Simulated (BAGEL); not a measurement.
**B3LYP/6-31G(d) (density fitting with qzvpp-jkfit, spherical functions) run of C3H5Si− (SMILES C#CC[SiH2-])**

What is the energy change on altering one bond length of C3H5Si− at B3LYP/6-31G* (density fitting with qzvpp-jkfit, spherical functions)? 

The calculation is run with BAGEL 1.2.2.

3 further runs of the same task are left out: 1 that didn't finish, 2 set aside as unsound or not needed. Runs told in other sessions of the task aren't counted.

**1. The structure to begin with**

C3H5Si−: 9 atoms, total charge -1, spin state singlet. As SMILES, `C#CC[SiH2-]`. Geometry: relaxed at GFN2-xTB. This is one conformer, not always the lowest.

Bond lengths: C1–C2 1.202 Å, C2–C3 1.423 Å, C3–Si4 1.943 Å, C1–H5 1.051 Å, C3–H6 1.097 Å, C3–H7 1.100 Å, Si4–H8 1.494 Å, Si4–H9 1.485 Å. Some angles: C1–C2–C3 177.8°, C2–C3–Si4 111.6°, C2–C1–H5 176.9°, C2–C3–H6 109.6°, C2–C3–H7 109.0°, Si4–C3–H6 107.6°, Si4–C3–H7 111.5°, C3–Si4–H8 98.4°, C3–Si4–H9 100.7°, H6–C3–H7 107.6°.

**2. The energy at B3LYP/6-31G(d) (density fitting with qzvpp-jkfit, spherical functions)**

Input file dft.json:

```json
{ "bagel" : [

{
  "title" : "molecule",
  "basis" : "6-31gs.json",
  "df_basis" : "qzvpp-jkfit",
  "angstrom" : true,
  "geometry" : [
    { "atom" : "C", "xyz" : [      -0.356920,       1.729970,      -1.411100 ] },
    { "atom" : "C", "xyz" : [       0.111590,       0.815270,      -0.787730 ] },
    { "atom" : "C", "xyz" : [       0.635400,      -0.252570,      -0.006590 ] },
    { "atom" : "Si", "xyz" : [      -0.779990,      -1.377550,       0.705870 ] },
    { "atom" : "H", "xyz" : [      -0.812720,       2.498540,      -1.964970 ] },
    { "atom" : "H", "xyz" : [       1.277610,      -0.884700,      -0.632340 ] },
    { "atom" : "H", "xyz" : [       1.261580,       0.164970,       0.796260 ] },
    { "atom" : "H", "xyz" : [       0.052250,      -2.237020,       1.600740 ] },
    { "atom" : "H", "xyz" : [      -1.388790,      -0.456890,       1.699870 ] }
  ]
},

{ "title" : "ks", "xc_func" : "b3lyp", "charge" : -1 },

{ "title" : "print", "file" : "orbitals.molden", "orbitals" : true }

]}
```

The basis set 6-31G* is read from a file made from the Basis Set Exchange's data (not shown).

Command:

```sh
$ BAGEL_NUM_THREADS=1 BAGEL dft.json > dft.out
```

The log of the run:

```text
* using 1 threads per process

  ===============================================================
  ===============================================================

  *** Geometry ***

  { "atom" : "C", "xyz" : [     -0.674481,      3.269170,     -2.666593 ] },
  { "atom" : "C", "xyz" : [      0.210875,      1.540637,     -1.488594 ] },
  { "atom" : "C", "xyz" : [      1.200732,     -0.477288,     -0.012453 ] },
  { "atom" : "Si", "xyz" : [     -1.473967,     -2.603192,      1.333901 ] },
  { "atom" : "H", "xyz" : [     -1.535818,      4.721556,     -3.713255 ] },
  { "atom" : "H", "xyz" : [      2.414333,     -1.671841,     -1.194949 ] },
  { "atom" : "H", "xyz" : [      2.384041,      0.311748,      1.504713 ] },
  { "atom" : "H", "xyz" : [      0.098738,     -4.227355,      3.024960 ] },
  { "atom" : "H", "xyz" : [     -2.624433,     -0.863397,      3.212289 ] },

  Number of auxiliary basis functions:      443

  Since a DF basis is specified, we compute 2- and 3-index integrals:
    o Being stored without compression. Storage requirement is 0.017 GB

  Number of basis functions:       70
  Number of electrons      :       37

    * METHOD: MOLECULE                             0.19

  *** Kohn-Sham DFT ***

    * Removing 15327 points whose weight is below 1.00e-10
    * Grid points: 118827

  === Nuclear Repulsion ===
   127.8812250205

       - DIIS with orbital gradients will be used.

  === KS iteration (b3lyp / 6-31gs.json) ===
      0       -377.80692731          0.15879829           0.30
      1       -368.75047006          0.15018401           0.28
      2       -366.82031005          0.22339342           0.28
      3       -396.86340292          0.11264353           0.28
      4       -399.53272301          0.09829613           0.29
      5       -405.63387269          0.05368677           0.28
      6       -405.55062192          0.05401313           0.28
      7       -406.31178521          0.03535932           0.28
      8       -406.71509201          0.00470918           0.28
      9       -406.72225225          0.00317523           0.28
     10       -406.72531852          0.00070367           0.28
     11       -406.72548418          0.00009233           0.28
     12       -406.72548703          0.00001490           0.29
     13       -406.72548713          0.00000687           0.28
     14       -406.72548715          0.00000148           0.28
     15       -406.72548715          0.00000041           0.28
     16       -406.72548715          0.00000011           0.29
     17       -406.72548715          0.00000003           0.29
     18       -406.72548715          0.00000001           0.28
     19       -406.72548715          0.00000000           0.28
    * SCF iteration converged.

    * Permanent dipole moment:
           (   -1.210177,    -1.594993,     0.667291) a.u.

    * METHOD: KS                                   6.29

    * METHOD: PRINT                                0.01

  ===============================================================
```

Wall time 6.9 s (1 thread of Arm Neoverse V1, shared host); peak memory 0.4 GiB.

**3. The distorted shape**

Input file job.json:

```json
{ "bagel" : [

{
  "title" : "molecule",
  "basis" : "6-31gs.json",
  "df_basis" : "qzvpp-jkfit",
  "angstrom" : true,
  "geometry" : [
    { "atom" : "C", "xyz" : [      -0.052535,       1.269663,      -1.908075 ] },
    { "atom" : "C", "xyz" : [       0.415975,       0.354963,      -1.284705 ] },
    { "atom" : "C", "xyz" : [       0.939785,      -0.712877,      -0.503565 ] },
    { "atom" : "Si", "xyz" : [      -0.475605,      -1.837857,       0.208895 ] },
    { "atom" : "H", "xyz" : [      -0.508335,       2.038233,      -2.461945 ] },
    { "atom" : "H", "xyz" : [       1.581995,      -1.345007,      -1.129315 ] },
    { "atom" : "H", "xyz" : [       1.565965,      -0.295337,       0.299285 ] },
    { "atom" : "H", "xyz" : [       0.356635,      -2.697327,       1.103765 ] },
    { "atom" : "H", "xyz" : [      -1.388790,      -0.456890,       1.699870 ] }
  ]
},

{ "title" : "ks", "xc_func" : "b3lyp", "charge" : -1 },

{ "title" : "print", "file" : "orbitals.molden", "orbitals" : true }

]}
```

The basis set 6-31G* is read from a file made from the Basis Set Exchange's data (not shown).

Command:

```sh
$ BAGEL_NUM_THREADS=1 BAGEL job.json > job.out
```

The log of the run:

```text
* using 1 threads per process

  ===============================================================
  ===============================================================

  *** Geometry ***

  { "atom" : "C", "xyz" : [     -0.099277,      2.399315,     -3.605739 ] },
  { "atom" : "C", "xyz" : [      0.786079,      0.670783,     -2.427741 ] },
  { "atom" : "C", "xyz" : [      1.775936,     -1.347142,     -0.951600 ] },
  { "atom" : "Si", "xyz" : [     -0.898763,     -3.473046,      0.394754 ] },
  { "atom" : "H", "xyz" : [     -0.960614,      3.851702,     -4.652402 ] },
  { "atom" : "H", "xyz" : [      2.989537,     -2.541695,     -2.134096 ] },
  { "atom" : "H", "xyz" : [      2.959245,     -0.558106,      0.565567 ] },
  { "atom" : "H", "xyz" : [      0.673942,     -5.097209,      2.085814 ] },
  { "atom" : "H", "xyz" : [     -2.624433,     -0.863397,      3.212289 ] },

  Number of auxiliary basis functions:      443

  Since a DF basis is specified, we compute 2- and 3-index integrals:
    o Being stored without compression. Storage requirement is 0.017 GB

  Number of basis functions:       70
  Number of electrons      :       37

    * METHOD: MOLECULE                             0.19

  *** Kohn-Sham DFT ***

    * Removing 14863 points whose weight is below 1.00e-10
    * Grid points: 119291

  === Nuclear Repulsion ===
   125.7450043969

       - DIIS with orbital gradients will be used.

  === KS iteration (b3lyp / 6-31gs.json) ===
      0       -377.42663375          0.15687039           0.29
      1       -368.36402236          0.14985686           0.28
      2       -366.94227011          0.22361200           0.28
      3       -395.89484873          0.11568695           0.28
      4       -399.21463197          0.09874539           0.28
      5       -405.40194449          0.05608456           0.28
      6       -405.49945811          0.05483700           0.28
      7       -406.19763496          0.03805196           0.28
      8       -406.66236354          0.00674306           0.28
      9       -406.67545988          0.00416956           0.28
     10       -406.68147212          0.00072552           0.28
     11       -406.68166412          0.00010312           0.28
     12       -406.68166743          0.00004110           0.28
     13       -406.68166846          0.00002040           0.27
     14       -406.68166863          0.00000692           0.28
     15       -406.68166865          0.00000160           0.28
     16       -406.68166865          0.00000037           0.28
     17       -406.68166865          0.00000006           0.28
     18       -406.68166865          0.00000002           0.28
     19       -406.68166865          0.00000001           0.28
     20       -406.68166865          0.00000000           0.28
    * SCF iteration converged.

    * Permanent dipole moment:
           (   -1.667064,    -1.027657,     1.425243) a.u.

    * METHOD: KS                                   6.45

    * METHOD: PRINT                                0.01

  ===============================================================
```

Run time: 6.9 s. Hardware: 1 thread of Arm Neoverse V1, shared host; peak memory 0.4 GiB.

**4. What came out**

At B3LYP/6-31G* (density fitting with qzvpp-jkfit, spherical functions):

| quantity | value |
| --- | --- |
| first shape: total energy | -406.72549 Eh |
| first shape: HOMO energy | 1.10 eV |
| first shape: LUMO energy | 6.02 eV |
| first shape: HOMO–LUMO gap (to an unbound level, set by the basis) | 4.93 eV |
| distorted shape: total energy | -406.68167 Eh |
| distorted shape: HOMO energy | 0.49 eV |
| distorted shape: LUMO energy | 5.06 eV |
| distorted shape: HOMO–LUMO gap (to an unbound level, set by the basis) | 4.57 eV |
| energy change with the Si4–H9 bond stretched from 1.485 to 2.228 Å | 1.192 eV |

**Reading.** With the Si4–H9 bond stretched from 1.485 to 2.228 Å the energy rises by 1.19 eV (27 kcal/mol). The first shape isn't relaxed at this level, so the change isn't measured from a minimum. The HOMO (first shape) lies at positive energy, 1.10 eV, from the functional's self-interaction, a short basis or an electron that isn't bound; only total energies against the neutral tell. The HOMO (distorted shape) lies at positive energy, 0.49 eV, from the functional's self-interaction, a short basis or an electron that isn't bound; only total energies against the neutral tell.
